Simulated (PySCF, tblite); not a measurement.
# C4H7F3GeS2: geometry, infrared bands and NMR shifts

Aim: predict the infrared bands and NMR shifts of C4H7F3GeS2 (`CC(=S)[S][Ge@@H]([CH3])[C](F)(F)F`).

Programs: tblite 0.8.0 and PySCF 2.14.0, with density-fitted response routines of our own. Each step states its level of theory. These are calculated values for one molecule in the gas phase, unless marked as measured. Atoms count from 0, in the outputs and in this text.

**1. The molecule as given**

17 atoms, charge 0, multiplicity 1; geometry from: force field or distance geometry start.

Bonds of the start (Å): C0–C1 1.52, C1–S2 1.43, C1–S3 1.79, S3–Ge4 2.23, Ge4–C5 1.94, Ge4–C6 1.94, C6–F7 1.38, C6–F8 1.39, C6–F9 1.38, C0–H10 1.11, C0–H11 1.10, C0–H12 1.12, Ge4–H13 1.56, C5–H14 1.10, C5–H15 1.12, C5–H16 1.10.

**2. Optimising the geometry with GFN2-xTB**

The job: settings as JSON, then the geometry in Å.

```
{"job": {"kind": "relax", "xc": "GFN2-xTB", "basis": "xTB"}, "charge": 0, "multiplicity": 1}
C      2.725200    -0.331800     0.310200
C      2.002400     0.793700    -0.402500
S      2.474100     1.236500    -1.674900
S      0.659200     1.662700     0.408800
Ge    -0.895300     0.293000    -0.403900
C     -0.798400    -1.439600     0.461200
C     -2.650100     1.070300    -0.102600
F     -2.721900     2.304200    -0.714100
F     -2.846500     1.217700     1.260500
F     -3.624600     0.229000    -0.611600
H      2.652000    -1.261400    -0.294100
H      3.780000    -0.068900     0.475200
H      2.243100    -0.518200     1.309400
H     -0.674900     0.118200    -1.938700
H      0.162800    -1.922200     0.208100
H     -0.859500    -1.300300     1.575000
H     -1.634500    -2.070700     0.124000
```

The run is started by

```bash
> OMP_NUM_THREADS=1 python probes_run.py task.json out
```

The driver reads the jobs from task.json and runs them one after another.

Standard output:

```text
step      E/eV     max force
  0    -944.16217   13.991
  1    -944.86738    5.945
  2    -945.30455    3.533
  3    -945.44705    3.328
  4    -945.54413    0.655
  5    -945.56364    0.317
  6    -945.59145    0.353
  7    -945.59814    0.228
  8    -945.60886    0.197
  9    -945.61498    0.240
 10    -945.62037    0.191
 11    -945.62335    0.123
 12    -945.62554    0.112
 13    -945.62727    0.122
 14    -945.62859    0.101
 15    -945.62949    0.070
 16    -945.63032    0.075
 17    -945.63122    0.101
 18    -945.63219    0.107
 19    -945.63308    0.082
 20    -945.63385    0.090
 21    -945.63461    0.087
 22    -945.63554    0.107
 23    -945.63660    0.103
 24    -945.63752    0.066
 25    -945.63818    0.074
 26    -945.63878    0.075
 27    -945.63968    0.111
 28    -945.64126    0.153
 29    -945.64377    0.172
 30    -945.64669    0.140
 31    -945.64871    0.114
 32    -945.64998    0.109
 33    -945.65166    0.116
 34    -945.65441    0.183
 35    -945.65838    0.247
 36    -945.66284    0.236
 37    -945.66700    0.201
 38    -945.67077    0.163
 39    -945.67535    0.185
 40    -945.68165    0.248
 41    -945.68735    0.388
 42    -945.69081    0.567
 43    -945.70348    0.293
 44    -945.71236    0.285
 45    -945.73946    0.300
 46    -945.75797    0.697
 47    -945.78287    0.411
 48    -945.79825    0.499
 49    -945.82570    0.498
 50    -945.86453    0.583
 51    -945.88755    0.749
 52    -945.92685    0.635
 53    -945.94595    0.296
 54    -945.96488    0.454
 55    -945.97536    0.486
 56    -945.99313    0.383
 57    -946.00785    0.249
 58    -946.01634    0.213
 59    -946.02365    0.303
 60    -946.03481    0.322
 61    -946.04921    0.360
 62    -946.06330    0.423
 63    -946.07722    0.518
 64    -946.09271    0.454
 65    -946.10871    0.380
 66    -946.11783    0.168
 67    -946.12101    0.136
 68    -946.12266    0.155
 69    -946.12468    0.138
 70    -946.12748    0.106
 71    -946.12896    0.099
 72    -946.13013    0.093
 73    -946.13121    0.088
 74    -946.13259    0.085
 75    -946.13422    0.110
 76    -946.13582    0.089
 77    -946.13708    0.071
 78    -946.13807    0.062
 79    -946.13896    0.085
 80    -946.13978    0.074
 81    -946.14049    0.067
 82    -946.14108    0.068
 83    -946.14163    0.065
 84    -946.14233    0.067
 85    -946.14335    0.079
 86    -946.14478    0.109
 87    -946.14645    0.141
 88    -946.14800    0.139
 89    -946.14930    0.091
 90    -946.15035    0.074
 91    -946.15116    0.071
 92    -946.15187    0.078
 93    -946.15250    0.063
 94    -946.15306    0.065
 95    -946.15361    0.059
 96    -946.15410    0.058
 97    -946.15452    0.047
 98    -946.15488    0.052
 99    -946.15522    0.050
100    -946.15555    0.054
101    -946.15587    0.044
102    -946.15619    0.042
103    -946.15655    0.043
104    -946.15694    0.046
105    -946.15728    0.036
106    -946.15753    0.041
107    -946.15774    0.035
108    -946.15795    0.034
109    -946.15815    0.029
110    -946.15831    0.023
111    -946.15841    0.023
112    -946.15847    0.018
113    -946.15850    0.011
114    -946.15852    0.008
```

Relaxation path: (not every step is listed)

```tsv
step	energy from step 0 (eV)	largest force (eV/Å)
0	0.0000	13.9910
1	-0.7052	5.9450
2	-1.1424	3.5330
3	-1.2849	3.3279
4	-1.3820	0.6554
5	-1.4015	0.3171
6	-1.4293	0.3534
7	-1.4360	0.2281
8	-1.4467	0.1973
18	-1.4700	0.1075
28	-1.4791	0.1533
38	-1.5086	0.1635
48	-1.6361	0.4992
58	-1.8542	0.2129
68	-1.9605	0.1545
78	-1.9759	0.0624
88	-1.9858	0.1387
98	-1.9927	0.0523
108	-1.9958	0.0337
109	-1.9960	0.0291
110	-1.9961	0.0230
111	-1.9962	0.0228
112	-1.9963	0.0176
113	-1.9963	0.0114
114	-1.9964	0.0078
```

Distances of close pairs at the start and the end, largest changes first:

```tsv
bond	before (Å)	after (Å)	change (Å)
C1–S2	1.427	1.638	+0.210
Ge4–C6	1.943	2.037	+0.094
C1–S3	1.794	1.732	-0.062
S3–Ge4	2.226	2.272	+0.047
Ge4–C5	1.939	1.984	+0.045
Ge4–H13	1.560	1.516	-0.044
C6–F8	1.385	1.344	-0.041
C0–H12	1.125	1.089	-0.036
```

The next job starts from the end point, and lists it.

**3. Harmonic vibrations with GFN2-xTB**

The job: settings as JSON, then the geometry in Å.

```
{"job": {"kind": "ir", "xc": "GFN2-xTB", "basis": "xTB"}, "charge": 0, "multiplicity": 1}
C      3.381439     0.378275     0.517982
C      2.018572     0.104977    -0.002207
S      1.736981    -0.937545    -1.233333
S      0.724116     0.970740     0.756113
Ge    -0.915169     0.101495    -0.555577
C     -1.434681    -1.768411    -0.142573
C     -2.505658     1.188907     0.105566
F     -2.516930     2.443764    -0.376490
F     -2.591316     1.283717     1.443550
F     -3.659205     0.616153    -0.305838
H      4.091513    -0.335754     0.107863
H      3.687125     1.385759     0.231299
H      3.392963     0.332365     1.606141
H     -0.779418     0.574912    -1.989747
H     -0.723169    -2.486126    -0.535889
H     -1.500706    -1.883634     0.937948
H     -2.413454    -1.957563    -0.574719
```

Standard output:

```text
mode    cm-1     km/mol
  1      14.7      0.06
  2      50.3      0.95
  3      50.9      2.13
  4      56.5      0.94
  5      66.0      2.22
  6      72.6      3.62
  7     103.5     14.72
  8     121.5      3.24
  9     153.7      1.95
 10     202.2      1.47
 11     214.2      3.21
 12     241.6     12.61
 13     281.3     54.38
 14     330.6      1.06
 15     399.4      1.93
 16     408.3     31.53
 17     452.9      5.93
 18     456.4      2.02
 19     543.6     32.76
 20     570.5    100.51
 21     618.6     15.57
 22     631.9      6.57
 23     665.1    145.00
 24     792.4    104.09
 25     805.1     68.58
 26     883.8     67.07
 27     984.9      8.16
 28    1007.8    201.82
 29    1035.4    190.97
 30    1102.9    173.00
 31    1117.0     46.22
 32    1213.8     83.07
 33    1296.8      7.42
 34    1379.8     39.23
 35    1417.9      3.70
 36    1424.5      2.47
 37    1438.7     10.85
 38    1445.8      2.47
 39    1883.7    226.48
 40    2988.0      1.51
 41    2998.1      4.96
 42    3016.0      3.60
 43    3022.2      1.45
 44    3044.9      4.58
 45    3047.9      7.77
```

The strongest bands and the atoms that carry them (share of the mass-weighted mode):

```tsv
cm⁻¹	km/mol	atoms
570	100.5	C5 38 %, H13 33 %, Ge4 17 %
665	145.0	H13 92 %
792	104.1	H16 44 %, H15 26 %, C5 16 %
1008	201.8	C6 70 %, F9 23 %
1035	191.0	C6 70 %, F8 15 %, F7 14 %
1103	173.0	C6 63 %, F8 12 %, F7 11 %
1214	83.1	C1 70 %, C0 14 %
1884	226.5	H13 98 %
```

**4. Nuclear shieldings: PBE0/pcSseg-1**

The job, as its differences from that of step 3:

```diff
@@ -1,2 +1,2 @@
-{"job": {"kind": "ir", "xc": "GFN2-xTB", "basis": "xTB"}, "charge": 0, "multiplicity": 1}
+{"job": {"kind": "nmr", "xc": "PBE0", "basis": "pcSseg-1"}, "charge": 0, "multiplicity": 1}
 C      3.381439     0.378275     0.517982
```

Method: GIAO PBE0/pcSseg-1 NMR shielding, non-relativistic, gas phase.

Standard output:

```text
coarse grid: 73976 points
cycle   1  E = -3328.0758187179  dE =  6.281e-01  |g| = 1.253e+00  |ddm| = 4.032e+00
cycle   2  E = -3327.8219853069  dE =  2.538e-01  |g| = 1.717e+00  |ddm| = 1.780e+00
cycle   3  E = -3328.2657339774  dE = -4.437e-01  |g| = 2.290e-01  |ddm| = 1.304e+00
cycle   4  E = -3328.2741829105  dE = -8.449e-03  |g| = 1.310e-01  |ddm| = 4.081e-01
cycle   5  E = -3328.2786651804  dE = -4.482e-03  |g| = 3.343e-02  |ddm| = 1.865e-01
cycle   6  E = -3328.2788883678  dE = -2.232e-04  |g| = 5.642e-03  |ddm| = 2.884e-02
cycle   7  E = -3328.2788931120  dE = -4.744e-06  |g| = 2.152e-03  |ddm| = 7.465e-03
final grid: 153784 points
cycle   8  E = -3328.2788674450  dE =  1.634e-06  |g| = 3.238e-03  |ddm| = 7.070e-03
cycle   9  E = -3328.2788625859  dE =  4.859e-06  |g| = 5.256e-03  |ddm| = 1.079e-02
cycle  10  E = -3328.2788704135  dE = -7.828e-06  |g| = 2.983e-04  |ddm| = 6.754e-03
cycle  11  E = -3328.2788704391  dE = -2.569e-08  |g| = 6.740e-05  |ddm| = 4.644e-04
cycle  12  E = -3328.2788704399  dE = -7.440e-10  |g| = 1.152e-05  |ddm| = 6.618e-05
converged SCF energy = -3328.2788704399

GIAO shielding tensors (ppm)
atom      isotropic    diamagn.    paramagn.     s11        s22        s33       span
  0 C      144.979     245.434    -100.455    121.708    126.207    187.022     65.314
  1 C      -75.989     264.634    -340.624   -229.695   -131.724    133.451    363.147
  2 S     -278.535    1059.761   -1338.297   -900.475   -254.212    319.081   1219.555
  3 S      198.580    1060.018    -861.437   -159.738    120.579    634.901    794.639
  4 Ge    1425.272    2754.764   -1329.492   1220.894   1449.360   1605.564    384.670
  5 C      182.586     250.801     -68.215    172.762    176.900    198.094     25.332
  6 C       46.873     255.356    -208.483     40.157     42.783     57.678     17.522
  7 F      241.479     474.396    -232.917    146.943    248.364    329.129    182.186
  8 F      241.541     476.189    -234.648    146.556    248.262    329.804    183.248
  9 F      244.273     473.188    -228.915    146.972    252.253    333.593    186.621
 10 H       28.479      27.753       0.725     24.215     27.996     33.225      9.009
 11 H       28.438      26.899       1.540     25.035     27.316     32.964      7.928
 12 H       28.489      27.975       0.514     24.548     28.140     32.777      8.230
 13 H       25.960      28.486      -2.525     19.148     21.950     36.783     17.634
 14 H       30.235      30.377      -0.142     23.978     29.114     37.613     13.635
 15 H       30.685      30.291       0.394     26.309     27.892     37.853     11.544
 16 H       30.530      28.329       2.201     25.004     28.410     38.177     13.173
```

Wall time 2.6 min (1 thread of Arm Neoverse N1, shared host); peak memory 1.1 GiB.

The references, computed at this level on geometries of the same kind, shield at (ppm): 1H TMS 31.72, 13C TMS 186.9, 19F CFCl3 170.9, 33S CS2 504, 73Ge GeMe4 1331. Their shielding less the atom's gives the shift. The references are single molecules in the gas phase, so shifts against H2O, NH3, PH3, H3PO4 or CFCl3 are not on the usual liquid scales and can be off by tens of ppm. Atoms listed in one row are averaged.

```tsv
atoms	environment	σ (ppm)	δ (ppm)
C1	thiocarbonyl carbon	-76.0	262.9
C6	CF3 carbon	46.9	140.1
C0	methyl carbon	145.0	41.9
C5	methyl carbon bonded to Ge	182.6	4.3
H13	hydrogen on a germanium bonded to 2 C, S	25.96	5.76
H10, H11, H12	hydrogen on a methyl carbon	28.47	3.25
H14, H15, H16	hydrogen on a methyl carbon bonded to Ge	30.48	1.23
S2	thione sulfur	-279	782
S3	sulfur bonded to C, Ge	199	305
Ge4	germanium bonded to 2 C, S, H	1425	-94
F7, F8, F9	fluorine of a CF3 group	242.4	-71.5
```

Charges from the same density, by scheme (e):

```tsv
atoms	Mulliken	IAO	Hirshfeld	ESP fit
C0	-0.14	-0.43	-0.12	-0.40
C1	-0.45	-0.15	0.03	0.18
S2	-0.03	-0.10	-0.09	-0.20
S3	0.01	-0.02	-0.02	-0.20
Ge4	0.38	0.68	0.32	0.40
C5	-0.50	-0.66	-0.19	-0.48
C6	0.54	0.56	0.16	0.42
F7, F8, F9	-0.28	-0.29	-0.11	-0.19
```

Mayer bond orders: C0–C1 1.00, C1–S2 1.66, C1–S3 1.15, S3–Ge4 0.87, Ge4–C5 1.03, Ge4–C6 0.78, C6–F7 0.96, C6–F8 0.96, C6–F9 0.94.

The fields below are evaluated on a grid from the run's orbitals.

Frontier orbitals at PBE0/pcSseg-1, with the share of their density that lies nearest to each atom:

```tsv
orbital	energy (eV)	lies on
HOMO	-7.01	S2 70 %; S3 9 %
LUMO	-2.42	C1 42 %; S2 31 %; S3 13 %
```

ELF in a plane through or near 8 of the atoms.

Values, 10 rows by 14 columns:
```
0.00 0.00 0.00 0.00 0.00 0.00 0.00 0.00 0.00 0.00 0.00 0.00 0.00 0.00
0.00 0.00 0.00 0.00 0.00 0.00 0.00 0.01 0.02 0.00 0.00 0.00 0.00 0.00
0.00 0.00 0.00 0.00 0.06 0.18 0.01 0.98 0.93 0.33 0.50 0.00 0.00 0.00
0.00 0.00 0.04 0.01 0.22 0.61 0.22 0.58 0.26 0.98 0.99 0.01 0.00 0.00
0.00 0.02 0.99 0.97 0.18 0.75 0.11 0.37 0.89 0.44 0.02 0.02 0.00 0.00
0.00 0.01 0.41 0.18 0.92 0.51 0.58 0.34 0.17 0.62 0.73 0.76 0.02 0.00
0.00 0.00 0.69 0.99 0.22 0.62 0.19 0.60 0.55 0.14 0.64 0.78 0.03 0.00
0.00 0.00 0.04 0.35 0.00 0.56 0.81 0.14 0.08 0.59 0.34 0.00 0.00 0.00
0.00 0.00 0.00 0.00 0.00 0.01 0.04 0.00 0.04 0.34 0.21 0.00 0.00 0.00
0.00 0.00 0.00 0.00 0.00 0.00 0.00 0.00 0.00 0.00 0.00 0.00 0.00 0.00
```
The map spans 13.3 Å across and 10.2 Å up, centred on the molecule. Atoms in the plane (x, y in Å): C0 (-3.4, -0.3), C1 (-2.0, 0.0), C5 (1.5, 1.7), C6 (2.5, -1.3), F9 (3.7, -0.7), H10 (-4.1, 0.5), H14 (0.8, 2.5), H16 (2.5, 1.9).

On the surface of density 0.002 e/bohr³ the electrostatic potential runs from -0.73 V near F7 to 1.18 V near H13.

**5. Results**

| quantity | value |
| --- | --- |
| strongest single infrared mode (GFN2-xTB) | 1884 cm⁻¹, 226 km/mol |
| zero-point energy (GFN2-xTB) | 63.0 kcal/mol |
| 13C shifts against TMS (PBE0/pcSseg-1) | 262.9, 140.1, 41.9, 4.3 ppm |
| 1H shifts against TMS (PBE0/pcSseg-1, means over atoms taken as alike) | 5.76, 3.25, 1.23 ppm |
| 33S shifts against CS2 (PBE0/pcSseg-1) | 782, 305 ppm |
| 73Ge shifts against GeMe4 (PBE0/pcSseg-1) | -94 ppm |
| 19F shifts against CFCl3 (PBE0/pcSseg-1, means over atoms taken as alike) | -71.5 ppm |
| surface potential, least and greatest | -0.73 V and 1.18 V |

What this shows: The optimisation took 114 steps and gained 1.996 eV; among the close pairs (by a distance rule), C1–S2 changed most, from 1.427 to 1.638 Å. No mode is imaginary among the 45: a minimum at this level. The strongest single mode, at 1884 cm⁻¹, moves mainly H13. Unscaled tight-binding wavenumbers are off by several per cent, some by more. Its intensities can rank the bands wrongly. The most deshielded carbon is C1 (thiocarbonyl carbon), at 262.9 ppm: the small n→π* gap of C=S deshields it strongly. At PBE0/pcSseg-1: Shielding is most anisotropic at S2 (span 1220 ppm, paramagnetic term -1338 ppm). By nearest atom (PBE0/pcSseg-1), the HOMO sits on S2 70 %; S3 9 % and the LUMO on C1 42 %; S2 31 %. Spin-orbit coupling is left out, which matters for shieldings and couplings at and beside the heavy atoms.
